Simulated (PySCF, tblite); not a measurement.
# C₆H₈O₂S₂: excited states

Wanted: excited states for C₆H₈O₂S₂ (`Cc1ccc(S(C)(=O)=O)s1`).

Computed with tblite 0.8.0 and PySCF 2.14.0 and routines of our own; the level stands in each step. Atoms count from 0.

## (1) The system as given

18 atoms, charge 0, multiplicity 1; geometry from: force field or distance geometry start.

## (2) Relaxing the molecule with GFN2-xTB

What the job is given:

```
{"job": {"kind": "relax", "xc": "GFN2-xTB", "basis": "xTB"}, "charge": 0, "multiplicity": 1}
C      3.297200    -0.399700    -0.796800
C      1.936900    -0.053300    -0.272400
C      1.633800     0.290900     1.023700
C      0.332800     0.566100     1.264500
C     -0.537400     0.448600     0.235300
S     -2.281100     0.742400     0.297700
C     -3.068000    -0.778300    -0.178800
O     -2.707400     1.045300     1.704700
O     -2.601300     1.836600    -0.666200
S      0.334300    -0.010700    -1.132000
H      3.198000    -1.066700    -1.676600
H      3.863200    -0.962100    -0.012500
H      3.792300     0.538600    -1.066200
H      2.419100     0.351500     1.795000
H     -0.034800     0.862400     2.282900
H     -2.582200    -1.237900    -1.041400
H     -4.158500    -0.670300    -0.320500
H     -2.845700    -1.497000     0.674000
```

Launch:

```bash
$ OMP_NUM_THREADS=1 python excited_run.py task.json out
```

The driver reads the jobs from task.json and runs them one after another.

Log:

```text
step      E/eV     max force
  0    -856.61521    4.227
  1    -857.10379    1.553
  2    -857.18435    0.572
  3    -857.23125    0.539
  4    -857.25870    0.479
  5    -857.27748    0.349
  6    -857.29126    0.278
  7    -857.30291    0.268
  8    -857.31369    0.264
  9    -857.32297    0.209
 10    -857.32953    0.181
 11    -857.33405    0.169
 12    -857.33783    0.165
 13    -857.34121    0.149
 14    -857.34402    0.150
 15    -857.34634    0.117
 16    -857.34841    0.143
 17    -857.35044    0.133
 18    -857.35246    0.123
 19    -857.35445    0.108
 20    -857.35641    0.125
 21    -857.35831    0.110
 22    -857.36013    0.124
 23    -857.36186    0.125
 24    -857.36337    0.105
 25    -857.36453    0.098
 26    -857.36540    0.062
 27    -857.36616    0.064
 28    -857.36698    0.089
 29    -857.36782    0.102
 30    -857.36862    0.083
 31    -857.36934    0.077
 32    -857.37004    0.071
 33    -857.37066    0.061
 34    -857.37113    0.053
 35    -857.37148    0.039
 36    -857.37180    0.040
 37    -857.37210    0.047
 38    -857.37232    0.033
 39    -857.37244    0.022
 40    -857.37252    0.024
 41    -857.37261    0.028
 42    -857.37272    0.031
 43    -857.37282    0.024
 44    -857.37290    0.019
 45    -857.37297    0.020
 46    -857.37306    0.027
 47    -857.37319    0.035
 48    -857.37335    0.035
 49    -857.37351    0.034
 50    -857.37369    0.033
 51    -857.37391    0.033
 52    -857.37414    0.031
 53    -857.37433    0.029
 54    -857.37446    0.030
 55    -857.37460    0.030
 56    -857.37479    0.033
 57    -857.37505    0.036
 58    -857.37533    0.036
 59    -857.37560    0.034
 60    -857.37584    0.036
 61    -857.37609    0.041
 62    -857.37629    0.036
 63    -857.37642    0.026
 64    -857.37653    0.024
 65    -857.37663    0.020
 66    -857.37672    0.021
 67    -857.37677    0.016
 68    -857.37680    0.014
 69    -857.37683    0.014
 70    -857.37687    0.014
 71    -857.37691    0.017
 72    -857.37696    0.020
 73    -857.37702    0.023
 74    -857.37709    0.019
 75    -857.37715    0.017
 76    -857.37720    0.018
 77    -857.37724    0.018
 78    -857.37730    0.020
 79    -857.37737    0.018
 80    -857.37743    0.016
 81    -857.37746    0.014
 82    -857.37749    0.013
 83    -857.37752    0.017
 84    -857.37757    0.023
 85    -857.37764    0.024
 86    -857.37770    0.022
 87    -857.37776    0.022
 88    -857.37787    0.027
 89    -857.37801    0.029
 90    -857.37818    0.031
 91    -857.37837    0.041
 92    -857.37859    0.030
 93    -857.37883    0.043
 94    -857.37915    0.048
 95    -857.37935    0.043
 96    -857.37956    0.031
 97    -857.37968    0.025
 98    -857.37988    0.026
 99    -857.37993    0.021
100    -857.37999    0.016
101    -857.38003    0.013
102    -857.38006    0.010
103    -857.38007    0.011
104    -857.38008    0.008
```

Relaxation path: (not every step is listed)

```
step  energy from step 0 (eV)  largest force (eV/Å)
   0                   0.0000                4.2275
   1                  -0.4886                1.5534
   2                  -0.5691                0.5724
   3                  -0.6160                0.5386
   4                  -0.6435                0.4789
   5                  -0.6623                0.3488
   6                  -0.6760                0.2784
   7                  -0.6877                0.2682
   8                  -0.6985                0.2636
  17                  -0.7352                0.1328
  26                  -0.7502                0.0617
  35                  -0.7563                0.0390
  44                  -0.7577                0.0186
  53                  -0.7591                0.0291
  62                  -0.7611                0.0362
  71                  -0.7617                0.0169
  80                  -0.7622                0.0161
  89                  -0.7628                0.0287
  98                  -0.7647                0.0261
  99                  -0.7647                0.0210
 100                  -0.7648                0.0164
 101                  -0.7648                0.0133
 102                  -0.7648                0.0102
 103                  -0.7649                0.0110
 104                  -0.7649                0.0081
```

Close pairs (by a distance rule), those that changed most:

```
  bond  before (Å)  after (Å)  change (Å)
 C1–S9       1.819      1.738      -0.081
 S5–O7       1.501      1.436      -0.065
 C2–C3       1.351      1.411      +0.060
 S5–O8       1.493      1.435      -0.058
C6–H17       1.137      1.082      -0.055
C3–H14       1.123      1.074      -0.048
 S5–C6       1.777      1.815      +0.037
 C4–S9       1.685      1.721      +0.036
```

The end geometry stands in the next job.

## (3) Infrared spectrum with GFN2-xTB

What the job is given:

```
{"job": {"kind": "ir", "xc": "GFN2-xTB", "basis": "xTB"}, "charge": 0, "multiplicity": 1}
C      3.155594    -0.360543    -0.833122
C      1.863729    -0.036202    -0.173835
C      1.623094     0.167394     1.152087
C      0.274629     0.474155     1.433224
C     -0.492606     0.501666     0.312372
S     -2.231680     0.826876     0.204177
C     -2.942066    -0.806829    -0.140459
O     -2.675125     1.259506     1.499175
O     -2.475167     1.677359    -0.926102
S      0.412111     0.156970    -1.110275
H      3.042825    -1.209049    -1.504921
H      3.907012    -0.596408    -0.084049
H      3.505972     0.485891    -1.423299
H      2.385439     0.100891     1.907196
H     -0.125033     0.676245     2.409566
H     -2.594806    -1.128829    -1.113646
H     -4.019550    -0.700283    -0.136096
H     -2.623131    -1.482492     0.642431
```

Log:

```text
mode    cm-1     km/mol
  1      24.4      2.72
  2      52.9      0.57
  3      71.4      3.82
  4      94.2      0.62
  5     128.0      0.06
  6     177.2      2.11
  7     262.2      3.65
  8     263.8      5.42
  9     292.7      3.09
 10     306.5      1.86
 11     358.7      2.83
 12     420.0     40.91
 13     476.1     62.74
 14     488.1    112.13
 15     530.9      5.67
 16     595.7     22.07
 17     687.9      9.68
 18     706.3    165.81
 19     734.5      9.56
 20     809.1     14.85
 21     841.9     79.15
 22     850.8      1.64
 23     858.3      7.14
 24     961.2     70.88
 25    1005.6     21.08
 26    1028.5      6.02
 27    1075.1     12.51
 28    1122.3    373.25
 29    1160.7     11.52
 30    1176.8     23.12
 31    1261.7    422.28
 32    1268.7     37.77
 33    1329.2      1.02
 34    1398.1     11.19
 35    1421.3      6.67
 36    1432.5     13.78
 37    1459.0     17.54
 38    1463.7     27.00
 39    1481.9     43.88
 40    1571.1      5.32
 41    3005.4      9.31
 42    3030.8      8.14
 43    3048.4     11.42
 44    3063.4      1.72
 45    3081.6      1.87
 46    3086.7      5.24
 47    3132.6     11.32
 48    3149.3      2.43
```

Which atoms move in the most intense modes:

```
cm⁻¹  km/mol                                  atoms
 476    62.7     C4 25 %, C1 14 %, O8 14 %, O7 13 %
 488   112.1              S5 26 %, O8 19 %, O7 18 %
 706   165.8                       C6 35 %, S5 33 %
 842    79.2  H16 45 %, C6 17 %, H15 14 %, H17 11 %
 961    70.9                      C4 36 %, H14 20 %
1122   373.2              O8 33 %, O7 33 %, S5 26 %
1262   422.3              S5 44 %, O7 28 %, O8 27 %
1482    43.9    C3 28 %, C4 27 %, H10 12 %, C1 11 %
```

## (4) Excited states: TDA wB97X-D/def2-SVP

Settings changed since step 3:

```diff
@@ -1,2 +1,2 @@
-{"job": {"kind": "ir", "xc": "GFN2-xTB", "basis": "xTB"}, "charge": 0, "multiplicity": 1}
+{"job": {"kind": "states", "xc": "wB97X-D", "basis": "def2-SVP", "tda": true, "soc": true, "nstates": 8, "ntriplets": 6, "nquad": 4}, "charge": 0, "multiplicity": 1}
 C      3.155594    -0.360543    -0.833122
```

Method: TDA wB97X-D/def2-SVP excited states, vertical, gas phase, spin-orbit mean-field couplings.

Log:

```text
coarse grid: 16896 points
cycle   1  E = -1179.0777983610  dE =  2.781e+00  |g| = 1.222e+00  |ddm| = 5.028e+00
cycle   2  E = -1178.7464511601  dE =  3.313e-01  |g| = 1.858e+00  |ddm| = 3.058e+00
cycle   3  E = -1179.3801229380  dE = -6.337e-01  |g| = 1.022e-01  |ddm| = 1.887e+00
cycle   4  E = -1179.3817168711  dE = -1.594e-03  |g| = 7.121e-02  |ddm| = 1.917e-01
cycle   5  E = -1179.3829939104  dE = -1.277e-03  |g| = 1.322e-02  |ddm| = 8.530e-02
cycle   6  E = -1179.3830409522  dE = -4.704e-05  |g| = 3.641e-03  |ddm| = 2.066e-02
cycle   7  E = -1179.3830452068  dE = -4.255e-06  |g| = 9.029e-04  |ddm| = 5.904e-03
final grid: 156136 points
cycle   8  E = -1179.5283346228  dE = -1.056e-04  |g| = 5.383e-03  |ddm| = 4.666e-02
cycle   9  E = -1179.5283384655  dE = -3.843e-06  |g| = 4.183e-03  |ddm| = 1.238e-02
cycle  10  E = -1179.5283427024  dE = -4.237e-06  |g| = 8.184e-04  |ddm| = 5.610e-03
cycle  11  E = -1179.5283428222  dE = -1.198e-07  |g| = 5.111e-04  |ddm| = 1.359e-03
cycle  12  E = -1179.5283428792  dE = -5.699e-08  |g| = 9.024e-05  |ddm| = 6.408e-04
cycle  13  E = -1179.5283428815  dE = -2.353e-09  |g| = 3.203e-05  |ddm| = 1.664e-04
cycle  14  E = -1179.5283428819  dE = -4.050e-10  |g| = 8.585e-06  |ddm| = 6.740e-05
converged SCF energy = -1179.5283428819

Singlet excitations
state   eV       nm        f     d(h-e)  d(exc)  Lambda  PR(NTO)  |dmu|/D   mu/D   main configurations
  1   5.7606   215.2   0.30287   0.454   2.825   0.777   1.168    1.295    6.526   H->L 0.82, H-1->L 0.10
  2   6.0442   205.1   0.10689   0.224   2.710   0.687   1.342    0.278    5.278   H-1->L 0.73, H->L 0.11, H->L+2 0.10
  3   6.4302   192.8   0.01155   1.993   3.465   0.387   1.069    6.524    4.422   H-2->L 0.90
  4   6.5796   188.4   0.00161   0.976   2.755   0.461   1.060    1.749    5.660   H->L+1 0.85, H-1->L+1 0.09
  5   6.7887   182.6   0.00036   0.718   2.569   0.454   1.042                     H-1->L+1 0.84, H->L+1 0.10
  6   6.8592   180.8   0.00207   2.416   3.655   0.277   1.056                     H-3->L 0.89
  7   7.3582   168.5   0.00189   2.455   3.646   0.277   1.022                     H-4->L 0.89
  8   7.6077   163.0   0.00531   1.057   3.183   0.430   1.082                     H-5->L 0.49, H-6->L 0.43

Triplet excitations (Tamm-Dancoff)
state   eV     d(h-e)  d(exc)  Lambda  PR(NTO)   main configurations
  1   3.6688   0.189   2.570   0.791   1.063   H->L 0.94
  2   4.5090   0.154   2.598   0.670   1.050   H-1->L 0.95
  3   6.0319   0.651   2.642   0.656   1.736   H->L+2 0.62, H-2->L 0.16
  4   6.1840   1.106   3.095   0.443   2.020   H-2->L 0.53, H->L+1 0.20, H-1->L+1 0.09
  5   6.2399   0.639   2.804   0.465   1.699   H->L+1 0.45, H-2->L 0.20, H-1->L+1 0.20
  6   6.4234   0.815   2.581   0.458   1.023   H-1->L+1 0.64, H->L+1 0.29
S1 - T1 = 2.0918 eV

Spin-orbit couplings |<S|Hso|T>| (cm-1)
             T1       T2       T3       T4       T5       T6
S0        0.909    1.587    7.820   35.198   77.286  101.985
S1        1.389    1.457    2.731   14.038   21.453   38.749
S2        0.369    1.197   11.506   47.189   30.087   36.559
S3        3.746   25.764    6.822    7.185    2.847    2.252
S4       41.139   13.390    6.690    2.831    2.897    1.924
S5       11.055   39.848    2.994    3.568    2.003    2.237
S6        6.627   21.814   18.097   23.840   14.492    1.581
S7        6.751   23.943   13.356    5.675    1.518    2.437
S8       14.692   82.232   30.952   37.325   19.990    7.028
T1 sublevels (cm-1): 0.000 0.007 0.025   radiative rates (1/s): 0.574 0.245 2.56
```

Wall time 47 s (1 thread of Arm Neoverse V1, shared host); peak memory 0.87 GiB.

From this job:

```
  quantity    value
S1 less T1  2.09 eV
```

## (5) Excited states: TDA wB97X-D/6-311G**

Settings changed since step 4:

```diff
@@ -1,2 +1,2 @@
-{"job": {"kind": "states", "xc": "wB97X-D", "basis": "def2-SVP", "tda": true, "soc": true, "nstates": 8, "ntriplets": 6, "nquad": 4}, "charge": 0, "multiplicity": 1}
+{"job": {"kind": "states", "xc": "wB97X-D", "basis": "6-311G**", "tda": true, "soc": true, "nstates": 8, "ntriplets": 6, "nquad": 4, "frozen_core": false, "grid": 1}, "charge": 0, "multiplicity": 1}
 C      3.155594    -0.360543    -0.833122
```

Level: TDA wB97X-D/6-311G** excited states, vertical, gas phase, spin-orbit mean-field couplings.

Log:

```text
final grid: 73848 points
cycle   1  E = -1179.8849276737  dE =  2.823e+00  |g| = 1.257e+00  |ddm| = 3.923e+00
cycle   2  E = -1179.5599736372  dE =  3.250e-01  |g| = 1.897e+00  |ddm| = 2.725e+00
cycle   3  E = -1180.1787547588  dE = -6.188e-01  |g| = 1.101e-01  |ddm| = 1.791e+00
cycle   4  E = -1180.1805026422  dE = -1.748e-03  |g| = 7.555e-02  |ddm| = 1.617e-01
cycle   5  E = -1180.1818456099  dE = -1.343e-03  |g| = 1.510e-02  |ddm| = 7.636e-02
cycle   6  E = -1180.1819025008  dE = -5.689e-05  |g| = 4.482e-03  |ddm| = 1.836e-02
cycle   7  E = -1180.1819082838  dE = -5.783e-06  |g| = 1.016e-03  |ddm| = 5.877e-03
cycle   8  E = -1180.1819086223  dE = -3.384e-07  |g| = 4.306e-04  |ddm| = 1.980e-03
cycle   9  E = -1180.1819086707  dE = -4.844e-08  |g| = 2.097e-04  |ddm| = 6.027e-04
cycle  10  E = -1180.1819086825  dE = -1.185e-08  |g| = 8.156e-05  |ddm| = 2.865e-04
cycle  11  E = -1180.1819086849  dE = -2.359e-09  |g| = 2.590e-05  |ddm| = 1.348e-04
cycle  12  E = -1180.1819086852  dE = -3.004e-10  |g| = 1.413e-05  |ddm| = 4.369e-05
converged SCF energy = -1180.1819086852

Singlet excitations
state   eV       nm        f     d(h-e)  d(exc)  Lambda  PR(NTO)  |dmu|/D   mu/D   main configurations
  1   5.6944   217.7   0.29155   0.495   2.849   0.764   1.176    1.414    7.006   H->L 0.81, H-1->L 0.11
  2   5.9511   208.3   0.12105   0.198   2.748   0.675   1.303    0.295    5.697   H-1->L 0.73, H->L 0.12
  3   6.2520   198.3   0.00171   1.154   2.871   0.438   1.016    2.563    6.237   H->L+1 0.86, H-1->L+1 0.10
  4   6.4847   191.2   0.00062   0.878   2.696   0.444   1.029    2.371    6.156   H-1->L+1 0.83, H->L+1 0.10
  5   6.5691   188.7   0.00646   1.984   3.491   0.384   1.047                     H-2->L 0.91
  6   7.0073   176.9   0.00128   2.416   3.682   0.269   1.024                     H-3->L 0.90
  7   7.4903   165.5   0.00189   2.380   3.643   0.279   1.030                     H-4->L 0.86
  8   7.5539   164.1   0.00506   0.466   3.225   0.522   1.117                     H->L+3 0.45, H->L+2 0.25, H->L+4 0.11

Triplet excitations (Tamm-Dancoff)
state   eV     d(h-e)  d(exc)  Lambda  PR(NTO)   main configurations
  1   3.6397   0.205   2.595   0.783   1.060   H->L 0.94
  2   4.5024   0.158   2.623   0.664   1.050   H-1->L 0.95
  3   5.9519   0.853   2.734   0.454   1.102   H->L+1 0.67, H-1->L+1 0.19
  4   6.0190   0.412   2.529   0.619   1.650   H->L+2 0.57, H->L+3 0.10
  5   6.1688   0.899   2.683   0.448   1.043   H-1->L+1 0.66, H->L+1 0.25
  6   6.3294   1.824   3.400   0.395   1.099   H-2->L 0.86
S1 - T1 = 2.0547 eV

Spin-orbit couplings |<S|Hso|T>| (cm-1)
             T1       T2       T3       T4       T5       T6
S0        0.912    1.900   73.146   36.141  107.414   28.872
S1        2.305    1.030   24.471    7.870   37.782    5.051
S2        0.587    1.627   40.557   22.432   36.967   30.093
S3       39.513    8.398    2.897    5.659    3.378    0.763
S4       11.558   38.027    1.094    3.682    2.979    1.306
S5        6.832   35.368    4.956    9.693    1.637    4.699
S6        7.105   20.340    2.701   12.987    2.230   32.157
S7        8.902   30.305    5.286   13.170    2.071    9.001
S8       23.383   17.403   33.059   12.673   17.616    5.455
T1 sublevels (cm-1): 0.000 0.018 0.039   radiative rates (1/s): 2.04 0.224 0.947
```

Wall time 92 s (1 thread of Arm Neoverse V1, shared host); peak memory 1.3 GiB.

From this job:

```
  quantity    value
S1 less T1  2.05 eV
```

## (6) Excited states: TDA wB97X-D/def2-SVP

Settings changed since step 5:

```diff
@@ -1,4 +1,4 @@
-{"job": {"kind": "states", "xc": "wB97X-D", "basis": "6-311G**", "tda": true, "soc": true, "nstates": 8, "ntriplets": 6, "nquad": 4, "frozen_core": false, "grid": 1}, "charge": 0, "multiplicity": 1}
+{"job": {"kind": "states", "xc": "wB97X-D", "basis": "def2-SVP", "tda": true, "soc": true, "nstates": 8, "ntriplets": 6, "nquad": 4, "scf": {"max_cycle": 81}}, "charge": 0, "multiplicity": 1}
 C      3.155594    -0.360543    -0.833122
-C      1.863729    -0.036202    -0.173835
+C      1.476170     0.061100     0.023951
 C      1.623094     0.167394     1.152087
```

With the program's defaults for keys left out, this is: TDA wB97X-D/def2-SVP excited states, vertical, gas phase, spin-orbit mean-field couplings.

Log:

```text
final grid: 156136 points
cycle   1  E = -1179.0115135585  dE =  3.388e+00  |g| = 1.225e+00  |ddm| = 5.149e+00
cycle   2  E = -1178.6827781453  dE =  3.287e-01  |g| = 1.852e+00  |ddm| = 3.186e+00
cycle   3  E = -1179.3174813324  dE = -6.347e-01  |g| = 9.956e-02  |ddm| = 1.938e+00
cycle   4  E = -1179.3193628790  dE = -1.882e-03  |g| = 5.952e-02  |ddm| = 1.784e-01
cycle   5  E = -1179.3202012715  dE = -8.384e-04  |g| = 1.164e-02  |ddm| = 7.976e-02
cycle   6  E = -1179.3202361907  dE = -3.492e-05  |g| = 4.332e-03  |ddm| = 1.968e-02
cycle   7  E = -1179.3202413562  dE = -5.166e-06  |g| = 1.101e-03  |ddm| = 7.300e-03
cycle   8  E = -1179.3202417345  dE = -3.783e-07  |g| = 6.419e-04  |ddm| = 2.746e-03
cycle   9  E = -1179.3202418328  dE = -9.831e-08  |g| = 1.741e-04  |ddm| = 9.043e-04
cycle  10  E = -1179.3202418456  dE = -1.281e-08  |g| = 5.941e-05  |ddm| = 4.708e-04
cycle  11  E = -1179.3202418472  dE = -1.565e-09  |g| = 2.083e-05  |ddm| = 1.361e-04
cycle  12  E = -1179.3202418474  dE = -2.046e-10  |g| = 8.098e-06  |ddm| = 5.941e-05
converged SCF energy = -1179.3202418474

Singlet excitations
state   eV       nm        f     d(h-e)  d(exc)  Lambda  PR(NTO)  |dmu|/D   mu/D   main configurations
  1   5.6248   220.4   0.00015   1.039   3.151   0.519   1.021    3.356    7.650   H->L 0.89
  2   6.2329   198.9   0.16697   0.121   2.689   0.734   1.289    0.404    5.109   H-1->L 0.60, H-2->L 0.21
  3   6.5502   189.3   0.00159   1.007   2.621   0.500   1.093    1.979    4.950   H-1->L+1 0.66, H-2->L+1 0.13, H->L+1 0.12
  4   6.7020   185.0   0.01856   1.259   3.169   0.527   1.172    4.289    3.838   H-3->L 0.74
  5   6.7871   182.7   0.13545   0.256   2.739   0.659   1.847                     H-2->L 0.39, H-1->L 0.24, H->L+1 0.13
  6   6.9754   177.7   0.00095   0.785   2.561   0.478   1.032                     H-2->L+1 0.67, H-3->L+1 0.13, H-1->L+1 0.10
  7   7.0736   175.3   0.00642   2.084   3.407   0.382   1.130                     H-4->L 0.78
  8   7.2392   171.3   0.07731   0.951   3.024   0.542   1.898                     H->L+1 0.49, H-2->L 0.14

Triplet excitations (Tamm-Dancoff)
state   eV     d(h-e)  d(exc)  Lambda  PR(NTO)   main configurations
  1   4.1364   0.032   2.342   0.776   1.018   H-1->L 0.85
  2   5.4065   1.070   3.110   0.521   1.027   H->L 0.87
  3   5.4294   0.620   2.588   0.652   1.011   H-2->L 0.81, H-3->L 0.13
  4   5.8942   0.098   2.584   0.612   1.036   H->L+2 0.56, H->L+1 0.12
  5   6.1695   1.022   2.561   0.494   1.023   H-1->L+1 0.72, H-2->L+1 0.16
  6   6.4058   1.339   3.143   0.532   1.094   H-3->L 0.69, H-2->L 0.10
S1 - T1 = 1.4884 eV

Spin-orbit couplings |<S|Hso|T>| (cm-1)
             T1       T2       T3       T4       T5       T6
S0        2.048   25.079    3.316    3.193   89.096   16.946
S1       15.062    0.388   38.579    6.874    2.333    7.799
S2        3.040   24.593    1.904    2.276   12.920    6.157
S3       39.396   12.325   11.858    7.735    7.423    2.467
S4       11.791    7.409   17.875    3.359    3.678    4.961
S5        6.003   56.094    2.058    3.443   53.953   12.632
S6       12.205    2.890   39.146    9.801    3.205    2.192
S7        6.987    8.501   11.297    2.834    2.561   26.947
S8        2.715   19.901    3.871    0.310   12.129   11.105
T1 sublevels (cm-1): 0.000 0.002 0.017   radiative rates (1/s): 2.12 0.564 0.861
```

It took 49 s on 1 thread of Arm Neoverse V1, shared host; peak memory 1 GiB.

A normal end doesn't make this result sound: one atom of the first bond was moved so that the bond is 1.3 times as long.

## (7) Excited states: BHandHLYP/6-311G** in carbondisulfide

Settings changed since step 6:

```diff
@@ -1,4 +1,4 @@
-{"job": {"kind": "states", "xc": "wB97X-D", "basis": "def2-SVP", "tda": true, "soc": true, "nstates": 8, "ntriplets": 6, "nquad": 4, "scf": {"max_cycle": 81}}, "charge": 0, "multiplicity": 1}
+{"job": {"kind": "states", "xc": "BHandHLYP", "basis": "6-311G**", "tda": true, "soc": true, "nstates": 8, "ntriplets": 6, "nquad": 4, "solvent": "carbondisulfide", "scf": {"guess": "atom"}}, "charge": 0, "multiplicity": 1}
 C      3.155594    -0.360543    -0.833122
-C      1.476170     0.061100     0.023951
+C      1.863729    -0.036202    -0.173835
 C      1.623094     0.167394     1.152087
```

Level: BHandHLYP/6-311G**.

Log:

```text
KeyError: 'carbondisulfide'
```

Hardware: 1 thread of Arm Neoverse V1, shared host.

Diagnosis: The input was refused with the message shown. Cure: check the setting that the message names.

(Continued in part 2 of 2.)
